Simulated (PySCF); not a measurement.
# CH₉GeOPSi: a tour of settings

Which settings matter for CH₉GeOPSi (`C[SiH2][O][GeH2][PH2]`)?

Programs: PySCF 2.14.0, with density-fitted response routines of our own. Each step states its level of theory. These are calculated values for one molecule in the gas phase, unless marked as measured. Atoms count from 0, in the outputs and in this text.

## (1) The molecule as given

14 atoms, charge 0, multiplicity 1; geometry from: GFN2-xTB.

Bonds of the start (Å): C0–Si1 1.90, Si1–O2 1.62, O2–Ge3 1.76, Ge3–P4 2.30, C0–H5 1.09, C0–H6 1.09, C0–H7 1.09, Si1–H8 1.46, Si1–H9 1.47, Ge3–H10 1.51, Ge3–H11 1.52, P4–H12 1.39, P4–H13 1.39.

## (2) Shielding tensors: PBE0/pcSseg-1

What the job is given:

```
{"job": {"kind": "nmr", "xc": "PBE0", "basis": "pcSseg-1"}, "charge": 0, "multiplicity": 1}
C     -2.097906    -0.450902    -0.337931
Si    -1.096810    -0.181488     1.251618
O      0.145103     0.830983     0.991328
Ge     1.540694     1.170291    -0.021303
P      3.032096    -0.582525     0.065601
H     -2.522491     0.483419    -0.696239
H     -2.919043    -1.140775    -0.170775
H     -1.480735    -0.855752    -1.137617
H     -1.850830     0.510961     2.293549
H     -0.552674    -1.469295     1.712647
H      2.015831     2.471871     0.586447
H      0.967331     1.474922    -1.395395
H      2.044215    -1.491216    -0.304083
H      2.774542    -0.770967     1.420012
```

Level: GIAO PBE0/pcSseg-1 NMR shielding, non-relativistic, gas phase.

Launch:

```bash
> OMP_NUM_THREADS=1 python probes_run.py task.json out
```

One launch serves the whole session: the jobs run in the order shown.

The log of the run:

```text
coarse grid: 52848 points
cycle   1  E = -2825.5771454748  dE = -3.928e-01  |g| = 1.193e+00  |ddm| = 3.405e+00
cycle   2  E = -2825.2164932802  dE =  3.607e-01  |g| = 1.783e+00  |ddm| = 2.032e+00
cycle   3  E = -2825.7281544959  dE = -5.117e-01  |g| = 3.304e-01  |ddm| = 1.631e+00
cycle   4  E = -2825.7473807310  dE = -1.923e-02  |g| = 8.085e-02  |ddm| = 2.853e-01
cycle   5  E = -2825.7482346560  dE = -8.539e-04  |g| = 1.212e-02  |ddm| = 6.707e-02
cycle   6  E = -2825.7482660762  dE = -3.142e-05  |g| = 3.103e-03  |ddm| = 1.714e-02
cycle   7  E = -2825.7482685878  dE = -2.512e-06  |g| = 5.465e-04  |ddm| = 4.126e-03
final grid: 107656 points
cycle   8  E = -2825.7482915952  dE = -5.306e-08  |g| = 6.904e-04  |ddm| = 1.839e-03
cycle   9  E = -2825.7482915250  dE =  7.015e-08  |g| = 9.053e-04  |ddm| = 1.221e-03
cycle  10  E = -2825.7482917047  dE = -1.797e-07  |g| = 1.265e-04  |ddm| = 6.857e-04
cycle  11  E = -2825.7482917077  dE = -2.940e-09  |g| = 1.060e-05  |ddm| = 9.769e-05
cycle  12  E = -2825.7482917077  dE = -3.047e-11  |g| = 3.692e-06  |ddm| = 1.514e-05
converged SCF energy = -2825.7482917077

GIAO shielding tensors (ppm)
atom      isotropic    diamagn.    paramagn.     s11        s22        s33       span
  0 C      187.238     256.030     -68.792    177.498    189.127    195.089     17.591
  1 Si     371.061     881.022    -509.961    313.790    372.251    427.142    113.352
  2 O      302.529     405.377    -102.849    198.651    341.321    367.613    168.961
  3 Ge    1342.883    2758.117   -1415.234   1135.345   1344.817   1548.488    413.142
  4 P      593.451     966.951    -373.500    556.218    604.190    619.946     63.728
  5 H       31.244      31.700      -0.456     27.238     28.937     37.557     10.320
  6 H       31.909      29.705       2.204     27.822     28.148     39.758     11.936
  7 H       31.331      34.085      -2.753     26.896     30.546     36.553      9.657
  8 H       26.525      29.582      -3.057     22.264     25.037     32.276     10.012
  9 H       26.444      30.916      -4.472     22.449     25.950     30.934      8.485
 10 H       26.126      28.777      -2.651     18.834     21.941     37.602     18.768
 11 H       25.987      30.381      -4.394     18.946     22.612     36.403     17.456
 12 H       29.955      31.594      -1.639     24.614     28.003     37.248     12.634
 13 H       29.944      30.209      -0.265     24.915     27.403     37.514     12.599
```

Wall time 80 s (1 thread of Intel Xeon at 2.50GHz, shared host); peak memory 0.75 GiB.

Shifts follow as δ = σ(reference) − σ, with reference shieldings (ppm) from runs at the same level and on the same kind of geometry: 1H TMS 31.72, 13C TMS 186.9, 29Si TMS 349.2, 17O H2O 336.1, 31P H3PO4 318.4, 73Ge GeMe4 1331. The references are single molecules in the gas phase, so shifts against H2O, NH3, PH3, H3PO4 or CFCl3 are not on the usual liquid scales and can be off by tens of ppm. Atoms listed in one row are averaged.

| atoms | environment | σ (ppm) | δ (ppm) |
| --- | --- | --- | --- |
| C0 | methyl carbon bonded to Si | 187.2 | -0.3 |
| H10, H11 | hydrogen on a germanium bonded to O, P | 26.06 | 5.66 |
| H8, H9 | hydrogen on a silicon bonded to C, O | 26.48 | 5.23 |
| H12, H13 | hydrogen on a phosphorus bonded to Ge | 29.95 | 1.77 |
| H5, H6, H7 | hydrogen on a methyl carbon bonded to Si | 31.49 | 0.22 |
| Si1 | silicon bonded to C, O, 2 H | 371.1 | -21.9 |
| O2 | oxygen bonded to Ge, Si | 302.5 | 33.6 |
| Ge3 | germanium bonded to O, P, 2 H | 1343 | -12 |
| P4 | phosphorus bonded to Ge, 2 H | 593.5 | -275.1 |

The run also stored atomic charges by several schemes (e):

| atoms | Mulliken | IAO | Hirshfeld | ESP fit |
| --- | --- | --- | --- | --- |
| C0 | -0.66 | -0.75 | -0.22 | -0.59 |
| Si1 | 0.87 | 1.02 | 0.39 | 0.83 |
| O2 | -0.83 | -0.86 | -0.33 | -0.58 |
| Ge3 | 0.46 | 0.70 | 0.37 | 0.58 |
| P4 | -0.09 | -0.09 | -0.01 | -0.37 |

Mayer bond orders: C0–Si1 0.93, Si1–O2 0.97, O2–Ge3 0.75, Ge3–P4 1.03.

The fields below are evaluated on a grid from the run's orbitals.

Frontier orbitals at PBE0/pcSseg-1, with the share of their density that lies nearest to each atom:

| orbital | energy (eV) | lies on |
| --- | --- | --- |
| HOMO | -7.63 | P4 46 %; O2 22 %; Ge3 8 % |
| LUMO | 0.26 | P4 33 %; Ge3 21 %; H11 16 % |

ELF in a plane through or near 5 of the atoms.

Ten even steps from '0' (0.00) to '9' (1.00):
```
0000000000000000000000000000
0000000000000000000000000000
0000000000121000000000000000
0000000003788410000000000000
0000000017999830000000000000
0000000038999830005984000000
0000000135899400039999300000
0000011221255000038998200000
0002445541121000146885100000
0036888885321000362267640000
0279981146310000464599994000
0379956815410000244699994000
0279971237620001111389981000
0157886555620012100025410000
0013433311100025400000000000
0000111000000014310000000000
0000000000000000000000000000
0000000000000000000000000000
0000000000000000000000000000
0000000000000000000000000000
```
The map spans 11.3 Å across and 9.1 Å up, centred on the molecule. Atoms in the plane (x, y in Å): C0 (2.2, 0.2), P4 (-2.9, -0.8), H5 (2.5, 1.2), H6 (3.1, -0.4), H11 (-1.1, 2.0).

On the surface of density 0.002 e/bohr³ the electrostatic potential runs from -1.09 V near O2 to 1.23 V near H11.

## (3) Ultraviolet spectrum: PBE0/def2-SVPD

Same as in step 2 but for these lines:

```diff
@@ -1,2 +1,2 @@
-{"job": {"kind": "nmr", "xc": "PBE0", "basis": "pcSseg-1"}, "charge": 0, "multiplicity": 1}
+{"job": {"kind": "uv", "xc": "PBE0", "basis": "def2-SVPD", "nstates": 6, "ntriplets": 2}, "charge": 0, "multiplicity": 1}
 C     -2.097906    -0.450902    -0.337931
```

Method: TDDFT PBE0/def2-SVPD, vertical, gas phase, core orbitals frozen in the response.

The log of the run:

```text
coarse grid: 52848 points
cycle   1  E = -2825.3317254587  dE = -3.543e-01  |g| = 8.707e-01  |ddm| = 4.733e+00
cycle   2  E = -2824.9906231204  dE =  3.411e-01  |g| = 1.562e+00  |ddm| = 2.741e+00
cycle   3  E = -2825.4623815213  dE = -4.718e-01  |g| = 1.902e-01  |ddm| = 1.969e+00
cycle   4  E = -2825.4694830338  dE = -7.102e-03  |g| = 5.418e-02  |ddm| = 3.173e-01
cycle   5  E = -2825.4700419979  dE = -5.590e-04  |g| = 6.386e-03  |ddm| = 7.337e-02
cycle   6  E = -2825.4700545078  dE = -1.251e-05  |g| = 1.415e-03  |ddm| = 1.672e-02
cycle   7  E = -2825.4700551230  dE = -6.151e-07  |g| = 2.936e-04  |ddm| = 3.297e-03
final grid: 107656 points
cycle   8  E = -2825.4700450154  dE = -1.795e-07  |g| = 3.021e-04  |ddm| = 7.993e-03
cycle   9  E = -2825.4700450150  dE =  3.665e-10  |g| = 3.261e-04  |ddm| = 1.171e-03
cycle  10  E = -2825.4700450430  dE = -2.794e-08  |g| = 2.162e-05  |ddm| = 4.751e-04
cycle  11  E = -2825.4700450431  dE = -1.119e-10  |g| = 1.337e-05  |ddm| = 5.581e-05
converged SCF energy = -2825.4700450431

Static polarisability (au): isotropic 98.056, principal 88.424 94.279 111.464

Singlet excitations
state   eV       nm        f      main configurations
  1   6.4189    193.2   0.00901   H->L+1 0.78, H->L 0.16
  2   6.6013    187.8   0.07066   H->L 0.69, H->L+1 0.12, H->L+2 0.09
  3   6.6306    187.0   0.02598   H->L+2 0.50, H->L+3 0.42
  4   6.7935    182.5   0.14974   H->L+3 0.42, H->L+2 0.35
  5   6.9704    177.9   0.03904   H-1->L+1 0.69, H-1->L 0.13
  6   7.0767    175.2   0.00561   H-1->L 0.84, H-1->L+1 0.12

Triplet excitations (Tamm-Dancoff, eV): 5.4384 5.8069
```

It took 89 s on 1 thread of Intel Xeon at 2.50GHz, shared host; peak memory 0.79 GiB.

Frontier orbitals and where they lie:

| orbital | eV | atoms |
| --- | --- | --- |
| HOMO−3 | -9.42 | Ge3 21 %, H10 17 %, P4 16 % |
| HOMO−2 | -8.65 | P4 24 %, Si1 18 %, O2 17 % |
| HOMO−1 | -8.17 | O2 35 %, C0 21 %, Si1 14 % |
| HOMO | -7.60 | P4 47 %, O2 22 %, Ge3 9 % |
| LUMO | -0.08 | P4 34 %, Ge3 26 %, H11 10 % |
| LUMO+1 | 0.09 | Ge3 34 %, P4 17 %, H11 10 % |
| LUMO+2 | 0.28 | P4 30 %, Ge3 18 %, H12 17 % |

With each of the 6 states as a Gaussian band of 0.4 eV half-width at 1/e, the curve within the window shown has maxima at 184 nm (ε 11,000) L/(mol cm). Beyond the last state computed it falls off for lack of states. The curve at chosen wavelengths:

nm, ε (L/mol/cm) and a bar:
```
      168       1517 ####
      170       2526 #######
      172       3860 ##########
      173       4630 ############
      175       6291 #################
      177       7952 ######################
      179       9394 ##########################
      180       9969 ###########################
      182      10727 ##############################
      184      10900 ##############################
      186      10496 #############################
      187      10105 ############################
      189       9033 #########################
      191       7715 #####################
      193       6313 #################
      194       5624 ###############
      196       4337 ############
      198       3225 #########
      200       2317 ######
      201       1940 #####
      203       1329 ###
      205        885 ##
      207        573 #
      208        457 #
      210        285 
      212        173
```

Leading natural transition orbitals of singlet state 4: the hole lies on P4 44 %; O2 23 %; Ge3 7 %; the particle on P4 20 %; H12, H13 about 16 % each; H11 12 %.

Leading natural transition orbitals of singlet state 1: the hole lies on P4 45 %; O2 22 %; Ge3 9 %; the particle on H11 19 %; Ge3 17 %; P4 16 %.

Ground-state properties from the same run:

| property | computed |
| --- | --- |
| dipole moment (D) | 0.96 |
| polarisability (Å³) | 14.53 |
| HOMO–LUMO gap (eV) | 7.52 |
| −ε(HOMO) (eV) | 7.60 |

## (4) Shielding tensors: PBE0/pcSseg-1

Same as in step 3 but for these lines:

```diff
@@ -1,2 +1,2 @@
-{"job": {"kind": "uv", "xc": "PBE0", "basis": "def2-SVPD", "nstates": 6, "ntriplets": 2}, "charge": 0, "multiplicity": 1}
+{"job": {"kind": "nmr", "xc": "PBE0", "basis": "pcSseg-1", "pop": true}, "charge": 0, "multiplicity": 1}
 C     -2.097906    -0.450902    -0.337931
```

Method: GIAO PBE0/pcSseg-1 NMR shielding, non-relativistic, gas phase.

The log of the run:

```text
coarse grid: 52848 points
cycle   1  E = -2825.5771454748  dE = -3.928e-01  |g| = 1.193e+00  |ddm| = 3.405e+00
cycle   2  E = -2825.2164932802  dE =  3.607e-01  |g| = 1.783e+00  |ddm| = 2.032e+00
cycle   3  E = -2825.7281544959  dE = -5.117e-01  |g| = 3.304e-01  |ddm| = 1.631e+00
cycle   4  E = -2825.7473807310  dE = -1.923e-02  |g| = 8.085e-02  |ddm| = 2.853e-01
cycle   5  E = -2825.7482346560  dE = -8.539e-04  |g| = 1.212e-02  |ddm| = 6.707e-02
cycle   6  E = -2825.7482660762  dE = -3.142e-05  |g| = 3.103e-03  |ddm| = 1.714e-02
cycle   7  E = -2825.7482685878  dE = -2.512e-06  |g| = 5.465e-04  |ddm| = 4.126e-03
final grid: 107656 points
cycle   8  E = -2825.7482915952  dE = -5.306e-08  |g| = 6.904e-04  |ddm| = 1.839e-03
cycle   9  E = -2825.7482915250  dE =  7.015e-08  |g| = 9.053e-04  |ddm| = 1.221e-03
cycle  10  E = -2825.7482917047  dE = -1.797e-07  |g| = 1.265e-04  |ddm| = 6.857e-04
cycle  11  E = -2825.7482917077  dE = -2.940e-09  |g| = 1.060e-05  |ddm| = 9.769e-05
cycle  12  E = -2825.7482917077  dE = -3.047e-11  |g| = 3.692e-06  |ddm| = 1.514e-05
converged SCF energy = -2825.7482917077

GIAO shielding tensors (ppm)
atom      isotropic    diamagn.    paramagn.     s11        s22        s33       span
  0 C      187.238     256.030     -68.792    177.498    189.127    195.089     17.591
  1 Si     371.061     881.022    -509.961    313.790    372.251    427.142    113.352
  2 O      302.529     405.377    -102.849    198.651    341.321    367.613    168.961
  3 Ge    1342.883    2758.117   -1415.234   1135.345   1344.817   1548.488    413.142
  4 P      593.451     966.951    -373.500    556.218    604.190    619.946     63.728
  5 H       31.244      31.700      -0.456     27.238     28.937     37.557     10.320
  6 H       31.909      29.705       2.204     27.822     28.148     39.758     11.936
  7 H       31.331      34.085      -2.753     26.896     30.546     36.553      9.657
  8 H       26.525      29.582      -3.057     22.264     25.037     32.276     10.012
  9 H       26.444      30.916      -4.472     22.449     25.950     30.934      8.485
 10 H       26.126      28.777      -2.651     18.834     21.941     37.602     18.768
 11 H       25.987      30.381      -4.394     18.946     22.612     36.403     17.456
 12 H       29.955      31.594      -1.639     24.614     28.003     37.248     12.634
 13 H       29.944      30.209      -0.265     24.915     27.403     37.514     12.599
```

It took 55 s on 1 thread of Intel Xeon at 2.50GHz, shared host; peak memory 0.76 GiB.

In short: δ C0 -0.3, Si1 -21.9, O2 33.6, Ge3 -12, H10 5.66, H8 5.23 ppm (means over like atoms).

## (5) NMR shieldings: PBE0/pcSseg-1

Same as in step 4 but for these lines:

```diff
@@ -1,2 +1,2 @@
-{"job": {"kind": "nmr", "xc": "PBE0", "basis": "pcSseg-1", "pop": true}, "charge": 0, "multiplicity": 1}
+{"job": {"kind": "nmr", "xc": "PBE0", "basis": "pcSseg-1", "pop": false, "grid": 4, "scf": {"level_shift": 0.3}}, "charge": 0, "multiplicity": 1}
 C     -2.097906    -0.450902    -0.337931
```

Method: GIAO PBE0/pcSseg-1 NMR shielding, non-relativistic, gas phase.

The log of the run:

```text
final grid: 286424 points
cycle   1  E = -2825.5788868370  dE = -3.945e-01  |g| = 1.114e+00  |ddm| = 3.339e+00
cycle   2  E = -2825.6060971922  dE = -2.721e-02  |g| = 1.054e+00  |ddm| = 1.111e+00
cycle   3  E = -2825.7424466726  dE = -1.363e-01  |g| = 1.641e-01  |ddm| = 3.947e-01
cycle   4  E = -2825.7481164962  dE = -5.670e-03  |g| = 2.491e-02  |ddm| = 1.370e-01
cycle   5  E = -2825.7482647511  dE = -1.483e-04  |g| = 1.064e-02  |ddm| = 3.512e-02
cycle   6  E = -2825.7482911210  dE = -2.637e-05  |g| = 4.250e-03  |ddm| = 1.495e-02
cycle   7  E = -2825.7482968760  dE = -5.755e-06  |g| = 1.398e-03  |ddm| = 6.295e-03
cycle   8  E = -2825.7482980342  dE = -1.158e-06  |g| = 5.550e-04  |ddm| = 3.037e-03
cycle   9  E = -2825.7482983117  dE = -2.775e-07  |g| = 2.423e-04  |ddm| = 1.576e-03
cycle  10  E = -2825.7482983779  dE = -6.622e-08  |g| = 1.144e-04  |ddm| = 8.129e-04
cycle  11  E = -2825.7482983939  dE = -1.600e-08  |g| = 5.590e-05  |ddm| = 4.050e-04
cycle  12  E = -2825.7482983978  dE = -3.869e-09  |g| = 2.983e-05  |ddm| = 2.041e-04
cycle  13  E = -2825.7482983988  dE = -9.927e-10  |g| = 1.338e-05  |ddm| = 1.041e-04
level shift removed, Fock matrix diagonalised once more
converged SCF energy = -2825.7482983988

GIAO shielding tensors (ppm)
atom      isotropic    diamagn.    paramagn.     s11        s22        s33       span
  0 C      187.234     256.028     -68.793    177.492    189.123    195.088     17.596
  1 Si     371.063     881.022    -509.960    313.786    372.260    427.142    113.357
  2 O      302.524     405.379    -102.855    198.646    341.319    367.607    168.961
  3 Ge    1342.889    2758.118   -1415.229   1135.339   1344.841   1548.486    413.147
  4 P      593.454     966.951    -373.497    556.221    604.195    619.946     63.725
  5 H       31.244      31.700      -0.456     27.238     28.937     37.557     10.320
  6 H       31.909      29.705       2.205     27.822     28.148     39.758     11.936
  7 H       31.331      34.084      -2.753     26.895     30.546     36.552      9.657
  8 H       26.525      29.582      -3.057     22.264     25.036     32.275     10.012
  9 H       26.444      30.916      -4.472     22.449     25.950     30.934      8.485
 10 H       26.126      28.777      -2.652     18.834     21.941     37.602     18.768
 11 H       25.987      30.381      -4.395     18.946     22.612     36.402     17.457
 12 H       29.955      31.594      -1.639     24.614     28.003     37.248     12.634
 13 H       29.944      30.209      -0.265     24.915     27.403     37.514     12.599
```

Wall time 1.9 min (1 thread of Intel Xeon at 2.50GHz, shared host); peak memory 0.76 GiB.

This run: δ C0 -0.3, Si1 -21.9, O2 33.6, Ge3 -12, H10 5.66, H8 5.23 ppm (means over like atoms).

(Continued in part 2 of 2.)
